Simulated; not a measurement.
Which YAML input does this script hand to the engine? (the Python package of the program (0.2.0))

`f3hosn.py`
```python
"""Single point of F3HOSn."""

import dft as az

system = (
    az.Crystal.molecule()
    .atom("O", (-0.864, 0.4441, 1.2459))
    .atom("Sn", (0.1874, -0.3032, -0.2102))
    .atom("F", (-0.7257, -0.0326, -1.9327))
    .atom("F", (0.4905, -2.192, 0.1109))
    .atom("F", (1.9335, 0.5555, -0.2566))
    .atom("H", (-0.9796, 1.4642, 0.9966))
)

setup = (
    system.calculation()
    .basis(gaussian="def2-SVP")
    .functional(az.LibraryFunctional("wB97X-V"))
)
report = setup.session().plan(threads=1).execute().report

print("reference energy %16.6f eV" % report["reference_energy_ev"])
print("total energy     %16.6f eV" % report["free_energy_ev"])
print("occupied orbitals outside the frozen core (up, down):", report["n_occupied"], " frozen:", report["n_frozen"], " virtual:", report["n_virtual"])
```

Output of `python f3hosn.py`:
```text
reference energy    -16034.903361 eV
total energy        -16034.903361 eV
occupied orbitals outside the frozen core (up, down): [29, 29]  frozen: 0  virtual: [58, 58]
```

`input.yaml`:
```yaml
crystal:
  periodic: [false, false, false]
  atoms:
    - { symbol: O, position_ang: [-0.864, 0.4441, 1.2459] }
    - { symbol: Sn, position_ang: [0.1874, -0.3032, -0.2102] }
    - { symbol: F, position_ang: [-0.7257, -0.0326, -1.9327] }
    - { symbol: F, position_ang: [0.4905, -2.192, 0.1109] }
    - { symbol: F, position_ang: [1.9335, 0.5555, -0.2566] }
    - { symbol: H, position_ang: [-0.9796, 1.4642, 0.9966] }
basis:
  gaussian: { orbitals: def2-SVP }
hamiltonian:
  xc: { name: wB97X-V }
```

Launched from the shell:
```console
$ dft run input.yaml --threads 1 --pin off --max-ram 4096MiB --backend cpu --events-out ev --progress --plain --runs-dir out
Engine: dft, aarch64-unknown-linux-gnu
Functional definition: wB97X-V
  parameter omega = 0.3/bohr
  parameter cx = 0.167
  parameter cx1 = 0.603
  parameter cx2 = 1.194
  parameter css0 = 0.556
  parameter css1 = -0.257
  parameter cos0 = 1.219
  parameter cos1 = -1.850
  parameter b = 6.0
  parameter c = 0.01
  exchange = spin_sum(e_x_unif_sr(omega)*poly(b97_u_x, 1 - cx, cx1, cx2)) + cx*exact_x_sr(omega) + exact_x_lr(omega)
  correlation = spin_sum(e_c_pw_same_spin*poly(b97_u_same, css0, css1))
      + integral(e_c_pw_opposite_spin*poly(b97_u_opposite, cos0, cos1)) + vv10(b, c)
899 factors; integrals over basis functions are off by at most 1.7e-3 eV
192 factors; integrals over basis functions are off by at most 7.8e-6 eV
mean field evaluation 1: about -16027.6181 eV, gradient 6.4e1 eV
mean field evaluation 2: about -16025.7762 eV, gradient 7.6e1 eV
mean field evaluation 4: about -16034.8279 eV, gradient 1.3e0 eV
mean field evaluation 8: about -16034.9033 eV, gradient 7.2e-2 eV
mean field evaluation 16: about -16034.9034 eV, gradient 1.3e-4 eV
mean field -16034.90336272 eV, -589.2718297321 hartree, gradient 2.7e-5 eV, S^2 0.000000; 0 other end points of the search recorded, 0 dependent functions left out
reference -16034.90336080 eV, -589.2718296617 hartree; 29, 29 occupied and 58, 58 virtual orbitals, 899 factors
Total energy: -16034.90336080 eV, -589.2718296617 hartree
```

What to keep in mind:
- Total energies depend on the basis set; only differences at equal settings carry meaning.
- The geometry is a force-field or estimated start, not a minimum of this method, and the basis set is short of its limit.
- def2 sets replace the cores of elements past krypton by effective core potentials.
- Run time: 12 s on 1 thread of Arm Neoverse V1 (shared host), peak memory 0.29 GiB.
